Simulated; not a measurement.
# Rhenium, beta-Sn type under PBE: structure, energy and stiffness

Aim: take rhenium in the beta-Sn type structure, relax it, solve it on a dense k-mesh, switch on spin-orbit coupling, then scale the cell to 7 volumes from 88 to 112 % of the relaxed one and try a fit of the equation of state. The k-meshes are 13×13×9 for the relaxation; 24×24×12 for the dense run; 15×15×7 for spin-orbit coupling; 17×17×8 for the volumes.

Method: DFT PBE, plane waves (420 eV) with PAW, scalar-relativistic.

## (1) The system as given

It takes space group I4_1/amd (No. 141, tetragonal). Conventional cell: a = 4.837 Å, b = 4.837 Å, c = 2.641 Å, α = 90.00°, β = 90.00°, γ = 90.00°. Re (site symmetry -4m2) has 6 Re at 2.51 to 2.64 Å as nearest neighbours.

Structure file:

```
CELL_PARAMETERS angstrom
-2.41861 2.41861 1.32056
2.41861 -2.41861 1.32056
2.41861 2.41861 -1.32056
ATOMIC_POSITIONS crystal
Re 0.00000 0.00000 0.00000
Re 0.75000 0.25000 0.50000
```

## (2) Geometry optimisation

Input file input.yaml:

```yaml
crystal:
  lattice:
    - [-2.4186077807, 2.4186077807, 1.3205598483]
    - [2.4186077807, -2.4186077807, 1.3205598483]
    - [2.4186077807, 2.4186077807, -1.3205598483]
  atoms:
    - { symbol: Re, position: [0.0, 0.0, 0.0] }
    - { symbol: Re, position: [0.75, 0.25, 0.5] }
hamiltonian:
  xc: pbe
  pseudopotentials:
    kind: paw
    paw:
      Re: "pseudopotentials/Re.paw"
basis:
  ecutwfc: 420
  fft_grid_basis: typed
kpoints:
  mp_grid: { grid: [13, 13, 9], shift: [0, 0, 0] }
magnetization:
  spin_polarized: false
scf:
  occupations: { method: fermi_dirac, width: 0.1 }
relax:
  max_steps: 60
  f_tol: 0.01
  cell: {}
```

The run is started by

```console
> dft run input.yaml --threads 1 --pin off --max-ram 3584MiB --backend cpu --events-out ev --progress --plain --runs-dir out
```

Log:

```text
Warning: crystal.symmetry: narrowed to the stabiliser of the k-point mesh — unitary ops 16 → 4; excluded 12 operations that carry a point of the 13×13×9 mesh (shift [0, 0, 0]) off the mesh (the run samples exactly the mesh kpoints.mp_grid names, as under crystal.symmetry.detect: false, and its converged state has the mesh's symmetry, not the crystal's; ε∞, the Born charges and the force constants of a linear response (`dielectric:` by the response, `phonons.method: dfpt`) are averaged over those of the crystal's operations that the state keeps within a tolerance, where `mesh_tensors`, `unaveraged_element` or `gamma_mean_max_change_ev_ang2` stands beside them; a row that `dielectric.field_direction` solves alone is averaged likewise, with nothing beside; a Γ-centred mesh of equal divisions is mapped onto itself by every operation and keeps the whole group, as does a half-shifted one under kpoints.further_shifts: images)
Engine: dft, x86_64-unknown-linux-gnu
Pseudopotentials: kind: paw
Pseudopotential: Re, paw, valence charge 15, recommended cutoff 420 eV (normal), <dir>
Functional definition: PBE
  parameter kappa = 0.804
  parameter beta = 0.06672455060314922
  exchange = pbe_x(kappa = kappa, mu = beta*pi^2/3)
  correlation = pbe_c(beta = beta)
Crystal: 2 atoms, lattice volume = 30.899 Å³
Basis set: ecut = 420 eV, 601 PW (Γ), exchange–correlation on 50×50×50 points (8 copies of the dense FFT grid, shifted against one another)
Bands: 19, of which v1, the nominal top of the filled ones, is band 15 counted from 1 (14 counted from 0)
Symmetry: 4 space group operations
k-points: 413 of 1521
Non-local potential: Re, projectors of the file, l = 0: 3, l = 1: 2, l = 2: 2, l = 3: 1
PAW form: soft (Blöchl's): semilocal exchange-correlation on the pseudo side does not see the compensation charge
PAW one-centre angular grid: Re, 590 points (default); XC on 64 Gauss nodes
Initial density: superposition of atomic densities (neutral atoms: chi_scale 0, normalization atom), corrected by the library's trained network
Initial wavefunctions: pseudopotential atomic-orbital guess
Functional: x = pbe(κ = 0.804, μ = 0.2195149727645171), c = pbe(β = 0.06672455060314922)
SCF iter   1: F=—  HF=-21733.939270 eV  |F-HF|=—  |Δ(HF+E_count)|=         —  Δρ=5.90e-3  dr2=3.03e-3  ethr=1.77e-3  ⟨swp⟩=5.1  Hψ=34621  notcnv=0
preconditioner: auto → Kerker (q_TF=auto, 2.715 Å⁻¹)  [metal: Δε(μ)=0.009 eV  Ē_g=5.757 eV  σ=0.100 eV  W_gap=0.02  n_scr=16 (ndim 8)  ℏωp=25.0 eV  f_vac=0.000  D(μ)=1.97/eV (n_scr^D=16)]
SCF iter   2: F=—  HF=-21733.939800 eV  |F-HF|=—  |Δ(HF+E_count)|=   5.31e-4  Δρ=3.49e-3  dr2=1.13e-3  ethr=1.01e-5  ⟨swp⟩=1.4  Hψ=11973  notcnv=0
SCF iter   3: F=—  HF=-21733.939992 eV  |F-HF|=—  |Δ(HF+E_count)|=   1.91e-4  Δρ=2.18e-4  dr2=4.18e-6  ethr=3.76e-6  ⟨swp⟩=1.0  Hψ=7887  notcnv=0
SCF iter   4: F=—  HF=-21733.939993 eV  |F-HF|=—  |Δ(HF+E_count)|=   8.18e-7  Δρ=4.02e-5  dr2=3.23e-7  ethr=1.39e-8  ⟨swp⟩=2.2  Hψ=11567  notcnv=0
iter 5 did not close the SCF: its close was put off for the readings that it lacked (scf_convergence_deferred on its scf_iter line)
SCF iter   5: F=-21733.939993 eV  HF=-21733.939993 eV  |F-HF|=2.01e-9  |Δ(HF+E_count)|=   4.23e-9  Δρ=8.44e-6  dr2=1.61e-8  ethr=1.08e-9  ⟨swp⟩=1.4  Hψ=9436  notcnv=0
SCF iter   6: F=-21733.939993 eV  HF=-21733.939993 eV  |F-HF|=5.09e-11  |Δ(HF+E_count)|=  6.69e-10  Δρ=1.35e-6  dr2=2.99e-10  ethr=5.36e-11  ⟨swp⟩=1.9  Hψ=24105  notcnv=0
SCF 1 converged in 6 iterations: F = -21733.939993 eV  dr2 = 2.99e-10
relax step   1: F+E_penalty+E_count = -21733.93999265 eV  Δ(F+E_penalty+E_count) = +0.000e0 eV  max|allowed force component| = 9.664e-3 eV/Å  Δτ_max = 0.0000 Å  P = +22.603 GPa  Ω = 30.899 Å³  (6 SCF iters, dr2 threshold 1.00e-7 eV, accepted)
[... from here on, the SCF cycles and remarks between the steps are left out ...]
relax step   2: F+E_penalty+E_count = -21734.07630119 eV  Δ(F+E_penalty+E_count) = -1.363e-1 eV  max|allowed force component| = 5.889e-3 eV/Å  Δτ_max = 0.0005 Å  P = -11.392 GPa  Ω = 34.515 Å³  energy of the carried Pulay correction = -3.459e-3 eV  (6 SCF iters, dr2 threshold 2.00e-7 eV, accepted)
relax step   3: F+E_penalty+E_count = -21734.13572987 eV  Δ(F+E_penalty+E_count) = -5.943e-2 eV  max|allowed force component| = 6.056e-3 eV/Å  Δτ_max = 0.0000 Å  P = -2.376 GPa  Ω = 33.313 Å³  energy of the carried Pulay correction = -2.352e-3 eV  (6 SCF iters, dr2 threshold 2.00e-7 eV, accepted)
relax step   4: F+E_penalty+E_count = -21734.14389636 eV  Δ(F+E_penalty+E_count) = -8.166e-3 eV  max|allowed force component| = 5.476e-3 eV/Å  Δτ_max = 0.0002 Å  P = +0.712 GPa  Ω = 32.956 Å³  energy of the carried Pulay correction = -2.016e-3 eV  (6 SCF iters, dr2 threshold 2.00e-7 eV, accepted)
relax step   5: F+E_penalty+E_count = -21734.15163948 eV  Δ(F+E_penalty+E_count) = -7.743e-3 eV  max|allowed force component| = 7.485e-3 eV/Å  Δτ_max = 0.0007 Å  P = +0.483 GPa  Ω = 32.983 Å³  energy of the carried Pulay correction = -2.042e-3 eV  (6 SCF iters, dr2 threshold 2.00e-7 eV, accepted)
relax step   6: F+E_penalty+E_count = -21734.24262758 eV  Δ(F+E_penalty+E_count) = -9.099e-2 eV  max|allowed force component| = 5.778e-3 eV/Å  Δτ_max = 0.0005 Å  P = +0.329 GPa  Ω = 32.752 Å³  energy of the carried Pulay correction = -1.823e-3 eV  (6 SCF iters, dr2 threshold 2.00e-7 eV, accepted)
relax step   7: F+E_penalty+E_count = -21734.43731195 eV  Δ(F+E_penalty+E_count) = -1.947e-1 eV  max|allowed force component| = 6.656e-3 eV/Å  Δτ_max = 0.0002 Å  P = -0.456 GPa  Ω = 32.351 Å³  energy of the carried Pulay correction = -1.439e-3 eV  (6 SCF iters, dr2 threshold 2.00e-7 eV, accepted)
relax step   8: F+E_penalty+E_count = -21734.70490043 eV  Δ(F+E_penalty+E_count) = -2.676e-1 eV  max|allowed force component| = 1.155e-2 eV/Å  Δτ_max = 0.0002 Å  P = -1.873 GPa  Ω = 31.893 Å³  energy of the carried Pulay correction = -9.942e-4 eV  (6 SCF iters, dr2 threshold 2.00e-7 eV, accepted)
relax step   9: F+E_penalty+E_count = -21735.03261226 eV  Δ(F+E_penalty+E_count) = -3.277e-1 eV  max|allowed force component| = 7.371e-3 eV/Å  Δτ_max = 0.0006 Å  P = -1.090 GPa  Ω = 31.207 Å³  energy of the carried Pulay correction = -3.145e-4 eV  (6 SCF iters, dr2 threshold 2.00e-7 eV, accepted)
relax step  10: F+E_penalty+E_count = -21735.31016558 eV  Δ(F+E_penalty+E_count) = -2.776e-1 eV  max|allowed force component| = 3.572e-3 eV/Å  Δτ_max = 0.0007 Å  P = +3.258 GPa  Ω = 30.326 Å³  energy of the carried Pulay correction = +5.813e-4 eV  (6 SCF iters, dr2 threshold 2.00e-7 eV, accepted)
relax step  11: F+E_penalty+E_count = -21735.39342898 eV  Δ(F+E_penalty+E_count) = -8.326e-2 eV  max|allowed force component| = 3.166e-3 eV/Å  Δτ_max = 0.0002 Å  P = +5.277 GPa  Ω = 29.688 Å³  energy of the carried Pulay correction = +1.246e-3 eV  (6 SCF iters, dr2 threshold 2.00e-7 eV, accepted)
relax step  12: F+E_penalty+E_count = -21735.41053308 eV  Δ(F+E_penalty+E_count) = -1.710e-2 eV  max|allowed force component| = 1.785e-2 eV/Å  Δτ_max = 0.0054 Å  P = +0.785 GPa  Ω = 30.113 Å³  energy of the carried Pulay correction = +8.015e-4 eV  (6 SCF iters, dr2 threshold 2.00e-7 eV, accepted)
relax step  13: F+E_penalty+E_count = -21735.41429592 eV  Δ(F+E_penalty+E_count) = -3.763e-3 eV  max|allowed force component| = 5.276e-2 eV/Å  Δτ_max = 0.0122 Å  P = -0.023 GPa  Ω = 30.152 Å³  energy of the carried Pulay correction = +7.614e-4 eV  (6 SCF iters, dr2 threshold 2.00e-7 eV, accepted)
relax step  14: F+E_penalty+E_count = -21735.48782321 eV  Δ(F+E_penalty+E_count) = -7.353e-2 eV  max|allowed force component| = 2.321e-1 eV/Å  Δτ_max = 0.0715 Å  P = -1.549 GPa  Ω = 30.111 Å³  energy of the carried Pulay correction = +8.043e-4 eV  (6 SCF iters, dr2 threshold 2.00e-7 eV, accepted)
relax step  15: F+E_penalty+E_count = -21735.61807789 eV  Δ(F+E_penalty+E_count) = -1.303e-1 eV  max|allowed force component| = 8.922e-2 eV/Å  Δτ_max = 0.0961 Å  P = -1.466 GPa  Ω = 29.707 Å³  energy of the carried Pulay correction = +1.228e-3 eV  (6 SCF iters, dr2 threshold 2.00e-7 eV, accepted)
relax step  16: F+E_penalty+E_count = -21735.58921199 eV  Δ(F+E_penalty+E_count) = +2.887e-2 eV  max|allowed force component| = 1.827e-1 eV/Å  Δτ_max = 0.0791 Å  P = +0.954 GPa  Ω = 29.038 Å³  energy of the carried Pulay correction = +1.941e-3 eV  (6 SCF iters, dr2 threshold 2.00e-7 eV, rejected (line search))
relax step  17: F+E_penalty+E_count = -21735.63844777 eV  Δ(F+E_penalty+E_count) = -2.037e-2 eV  max|allowed force component| = 5.134e-2 eV/Å  Δτ_max = 0.0424 Å  P = +0.271 GPa  Ω = 29.334 Å³  energy of the carried Pulay correction = +1.624e-3 eV  (7 SCF iters, accepted)
relax step  18: F+E_penalty+E_count = -21735.63899298 eV  Δ(F+E_penalty+E_count) = -5.452e-4 eV  max|allowed force component| = 1.397e-2 eV/Å  Δτ_max = 0.0068 Å  P = +0.363 GPa  Ω = 29.321 Å³  energy of the carried Pulay correction = +1.637e-3 eV  (6 SCF iters, dr2 threshold 2.00e-7 eV, accepted)
relax step  19: F+E_penalty+E_count = -21735.63901141 eV  Δ(F+E_penalty+E_count) = -1.843e-5 eV  max|allowed force component| = 5.467e-4 eV/Å  Δτ_max = 0.0019 Å  P = -0.289 GPa  Ω = 29.358 Å³  energy of the carried Pulay correction = +1.598e-3 eV  (6 SCF iters, dr2 threshold 2.00e-7 eV, accepted)
relax step  20: F+E_penalty+E_count = -21735.63905275 eV  Δ(F+E_penalty+E_count) = -4.134e-5 eV  max|allowed force component| = 9.409e-4 eV/Å  Δτ_max = 0.0003 Å  P = +0.014 GPa  Ω = 29.340 Å³  energy of the carried Pulay correction = +1.617e-3 eV  (6 SCF iters, dr2 threshold 2.00e-7 eV, accepted)
relax step  21: F+E_penalty+E_count = -21735.94188743 eV  Δ(F+E_penalty+E_count) = -3.028e-1 eV  max|allowed force component| = 6.788e-2 eV/Å  Δτ_max = 0.0000 Å  P = +10.420 GPa  Ω = 29.340 Å³  stress off target by 2.96e1 GPa  SCF on the basis re-selected at this cell (its energy is not comparable with the rows above)  (7 SCF iters)
relax step  22: F+E_penalty+E_count = -21736.10579097 eV  Δ(F+E_penalty+E_count) = -1.639e-1 eV  max|allowed force component| = 3.090e-2 eV/Å  Δτ_max = 0.0379 Å  P = +5.535 GPa  Ω = 29.545 Å³  energy of the carried Pulay correction = -2.127e-4 eV  (6 SCF iters, dr2 threshold 2.00e-7 eV, accepted)
relax step  23: F+E_penalty+E_count = -21736.17475476 eV  Δ(F+E_penalty+E_count) = -6.896e-2 eV  max|allowed force component| = 6.900e-4 eV/Å  Δτ_max = 0.0284 Å  P = +3.661 GPa  Ω = 29.613 Å³  energy of the carried Pulay correction = -2.793e-4 eV  (6 SCF iters, dr2 threshold 2.00e-7 eV, accepted)
relax step  24: F+E_penalty+E_count = -21736.17841315 eV  Δ(F+E_penalty+E_count) = -3.658e-3 eV  max|allowed force component| = 4.519e-3 eV/Å  Δτ_max = 0.0006 Å  P = -0.089 GPa  Ω = 29.912 Å³  energy of the carried Pulay correction = -5.949e-4 eV  (6 SCF iters, dr2 threshold 2.00e-7 eV, accepted)
relax step  25: F+E_penalty+E_count = -21736.17842985 eV  Δ(F+E_penalty+E_count) = -1.670e-5 eV  max|allowed force component| = 5.508e-4 eV/Å  Δτ_max = 0.0014 Å  P = +0.003 GPa  Ω = 29.904 Å³  energy of the carried Pulay correction = -5.871e-4 eV  (7 SCF iters, dr2 threshold 3.75e-8 eV, accepted)
relax step  26: F+E_penalty+E_count = -21736.17987351 eV  Δ(F+E_penalty+E_count) = -1.444e-3 eV  max|allowed force component| = 3.739e-4 eV/Å  Δτ_max = 0.0000 Å  P = +0.057 GPa  Ω = 29.904 Å³  stress off target by 2.03e-1 GPa  SCF on the basis re-selected at this cell (its energy is not comparable with the rows above)  (6 SCF iters)
relax step  27: F+E_penalty+E_count = -21736.17987838 eV  Δ(F+E_penalty+E_count) = -4.870e-6 eV  max|allowed force component| = 3.221e-4 eV/Å  Δτ_max = 0.0003 Å  P = -0.001 GPa  Ω = 29.909 Å³  energy of the carried Pulay correction = -4.880e-6 eV  (6 SCF iters, dr2 threshold 1.03e-7 eV, accepted)
relax step  28: F+E_penalty+E_count = -21736.17988408 eV  Δ(F+E_penalty+E_count) = -5.697e-6 eV  max|allowed force component| = 3.224e-4 eV/Å  Δτ_max = 0.0000 Å  P = -0.001 GPa  Ω = 29.909 Å³  stress off target by 1.24e-2 GPa  SCF on the basis re-selected at this cell (its energy is not comparable with the rows above)  (7 SCF iters)
basis re-selected at this cell: Δ(F+E_penalty+E_count) = -5.697e-6 eV, ΔP = -0.000 GPa vs the last step (what re-selecting the basis moved, of the pressure what is left beyond the Pulay correction that the steps carried, after the strain that the cell walked since its last selection, with what the two solves' SCF thresholds leave and, on support functions, any second-order correction that the steps lacked; it is no measure of the basis error at this ecutwfc). This SCF's stress stands 1.24e-2 GPa from its target on what of the cell is left free (relax.cell.stress_tol is 5.00e-2 GPa) and its largest allowed force component is 3.22e-4 eV/Å (relax.f_tol is 1.00e-2 eV/Å): within both
SCF converged after 7 iterations
Free energy (F): -21736.179884 eV
Harris-Foulkes:  -21736.179884 eV  (|F-HF|=3.64e-12)
Internal energy: -21736.124417 eV  (E = F + TS)
E sigma→0 (E₀):  -21736.152151 eV
Entropy (-TS):   -0.055467 eV (-27.734 meV/atom)
Fermi energy:    23.544119 eV
--- Per-component energies (eV) ---
  E_band       = -155.680290
  E_kinetic    = 1081.136930
  E_local      = -1542.025325  (includes V_loc(G=0)·N_el)
  E_nonlocal   = 96.904718
  E_hartree    = 551.443629
  E_xc         = -807.702843
  E_vxc        = -607.833293  (∫ρ·V_xc dr)
  E_paw        = -17317.862554  (= ΣΔE_a)
  E_vpaw       = -286.750426  (= ΣTr[D̂ρ^β])
  E_aug_tail   = -0.000151  (compensation charges beyond the density's cutoff)
  E_ewald      = -3798.018820
  E_smearing   = -0.055467  (= −TS)
  E_closure    = 0.000000  (closes the sum)
  Σ components = -21736.179884   (vs F -21736.179884, Δ=0.00e0)
--- Forces (eV/Å), atoms counted from 1 ---
  atom   1  Re    -0.00032236     0.00032236     0.00000000
  atom   2  Re     0.00032236    -0.00032236     0.00000000
  max |Σ_I F_I| component: 0.00e0 eV/Å
--- Stress (GPa, compression-positive) ---
       -0.003107      -0.008238       0.002950
       -0.008238      -0.003107       0.002950
        0.002950       0.002950       0.003583
  P = ⅓ Tr σ = -0.0009 GPa (-0.009 kbar)
--- Relaxed structure (25 steps of the walk, 24 accepted, 3 SCFs on fresh bases) ---
  F+E_penalty+E_count = -21736.17988408 eV   max|allowed force component| = 3.224e-4 eV/Å   (the final SCF, on the basis selected at the relaxed cell)
  cell:  # Å, volume = 29.9087 Å³
    - [-1.8664054810915727, 1.5334497129347961, 1.3681013643303401]
    - [1.5334497129347961, -1.8664054810915727, 1.3681013643303401]
    - [3.4557394981135148, 3.4557394981135148, -1.9779104635011198]
  atoms:
    - { symbol: Re, position: [-0.04165248450520503, 0.04165248450520503, 0.0] }
    - { symbol: Re, position: [0.7916524845052051, 0.20834751549479497, 0.5000000000000001] }
```

Wall time 7.7 min (1 thread of Intel Xeon Platinum 8259CL at 2.50GHz (Skylake/Cascade Lake), shared host); peak memory 0.67 GiB.

Relaxation path:

| step | energy change (meV/atom) | largest force (eV/Å) | pressure (GPa) | volume (Å³/atom) | accepted |
| --- | --- | --- | --- | --- | --- |
| 1 | 0.00 | 0.0097 | 22.60 | 15.450 | yes |
| 2 | -68.15 | 0.0059 | -11.39 | 17.257 | yes |
| 3 | -97.87 | 0.0061 | -2.38 | 16.656 | yes |
| 4 | -101.95 | 0.0055 | 0.71 | 16.478 | yes |
| 5 | -105.82 | 0.0075 | 0.48 | 16.492 | yes |
| 6 | -151.32 | 0.0058 | 0.33 | 16.376 | yes |
| 7 | -248.66 | 0.0067 | -0.46 | 16.175 | yes |
| 8 | -382.45 | 0.0115 | -1.87 | 15.947 | yes |
| 9 | -546.31 | 0.0074 | -1.09 | 15.604 | yes |
| 10 | -685.09 | 0.0036 | 3.26 | 15.163 | yes |
| 11 | -726.72 | 0.0032 | 5.28 | 14.844 | yes |
| 12 | -735.27 | 0.0178 | 0.79 | 15.056 | yes |
| 13 | -737.15 | 0.0528 | -0.02 | 15.076 | yes |
| 14 | -773.92 | 0.2321 | -1.55 | 15.056 | yes |
| 15 | -839.04 | 0.0892 | -1.47 | 14.854 | yes |
| 16 | -824.61 | 0.1827 | 0.95 | 14.519 | no |
| 17 | -849.23 | 0.0513 | 0.27 | 14.667 | yes |
| 18 | -849.50 | 0.0140 | 0.36 | 14.660 | yes |
| 19 | -849.51 | 0.0005 | -0.29 | 14.679 | yes |
| 20 | -849.53 | 0.0009 | 0.01 | 14.670 | yes |
| 21 | -1000.95 | 0.0679 | 10.42 | 14.670 | yes |
| 22 | -1082.90 | 0.0309 | 5.53 | 14.772 | yes |
| 23 | -1117.38 | 0.0007 | 3.66 | 14.807 | yes |
| 24 | -1119.21 | 0.0045 | -0.09 | 14.956 | yes |
| 25 | -1119.22 | 0.0006 | 0.00 | 14.952 | yes |
| 26 | -1119.94 | 0.0004 | 0.06 | 14.952 | yes |
| 27 | -1119.94 | 0.0003 | 0.00 | 14.954 | yes |
| 28 | -1119.95 | 0.0003 | 0.00 | 14.954 | yes |

Steps that repeat a cell are solved on a basis chosen anew, so their changes of energy are no gain of the relaxation.

The cell of the run, before and after:

|  | before | after | change |
| --- | --- | --- | --- |
| a (Å) | 3.666 | 2.776 | -24.3 % |
| b (Å) | 3.666 | 2.776 | -24.3 % |
| c (Å) | 3.666 | 5.272 | +43.8 % |
| α (°) | 97.45 | 105.28 | +8.0 % |
| β (°) | 97.45 | 105.28 | +8.0 % |
| γ (°) | 137.78 | 119.99 | -12.9 % |
| volume (Å³/atom) | 15.450 | 14.954 | -3.2 % |
| shortest distance (Å) | 2.507 | 2.754 | +9.9 % |
| space group (spins left aside) | I4_1/amd | P6_3/mmc | changed |

## (3) Single point on a dense mesh

Input file input.yaml:

```yaml
crystal:
  lattice:
    - [-1.8664054811, 1.5334497129, 1.3681013643]
    - [1.5334497129, -1.8664054811, 1.3681013643]
    - [3.4557394981, 3.4557394981, -1.9779104635]
  atoms:
    - { symbol: Re, position: [0.9583475155, 0.0416524845, 0.0] }
    - { symbol: Re, position: [0.7916524845, 0.2083475155, 0.5] }
hamiltonian:
  xc: pbe
  pseudopotentials:
    kind: paw
    paw:
      Re: "pseudopotentials/Re.paw"
basis:
  ecutwfc: 420
  fft_grid_basis: typed
kpoints:
  mp_grid: { grid: [24, 24, 12], shift: [0, 0, 0] }
magnetization:
  spin_polarized: false
scf:
  occupations: { method: fermi_dirac, width: 0.1 }
```

The run is started by

```console
> dft run input.yaml --threads 1 --pin off --max-ram 3584MiB --backend cpu --events-out ev --progress --plain --runs-dir out
```

Log, cut to the lines that bear on the results:

```text
[...]
Pseudopotentials: kind: paw
Pseudopotential: Re, paw, valence charge 15, recommended cutoff 420 eV (normal), <dir>
Functional definition: PBE
[...]
Crystal: 2 atoms, lattice volume = 29.909 Å³
Basis set: ecut = 420 eV, 579 PW (Γ)
Bands: 19, of which v1, the nominal top of the filled ones, is band 15 counted from 1 (14 counted from 0)
Symmetry: 4 space group operations
Space group: C2/c (ITA 15), of the structure as read, at distance tolerance 3.1e-5 Å
k-points: 1814 of 6912
[...]
SCF iter   1: F=—  HF=-21736.177083 eV  |F-HF|=—  |Δ(HF+E_count)|=         —  Δρ=7.68e-3  dr2=6.04e-3  ethr=1.77e-3  ⟨swp⟩=5.1  Hψ=152392  notcnv=0
[...]
SCF iter   6: F=-21736.180846 eV  HF=-21736.180846 eV  |F-HF|=3.27e-11  |Δ(HF+E_count)|=  6.44e-10  Δρ=3.03e-6  dr2=7.93e-10  ethr=6.12e-11  ⟨swp⟩=1.0  Hψ=97819  notcnv=0
[...]
SCF converged after 6 iterations
Free energy (F): -21736.180846 eV
[...]
E sigma→0 (E₀):  -21736.153318 eV
Entropy (-TS):   -0.055056 eV (-27.528 meV/atom)
Fermi energy:    23.540988 eV
[...]
```

It took 64 s on 1 thread of Intel Xeon Platinum 8259CL at 2.50GHz (Skylake/Cascade Lake), shared host; peak memory 1.1 GiB.

[end of part 1 of 2]
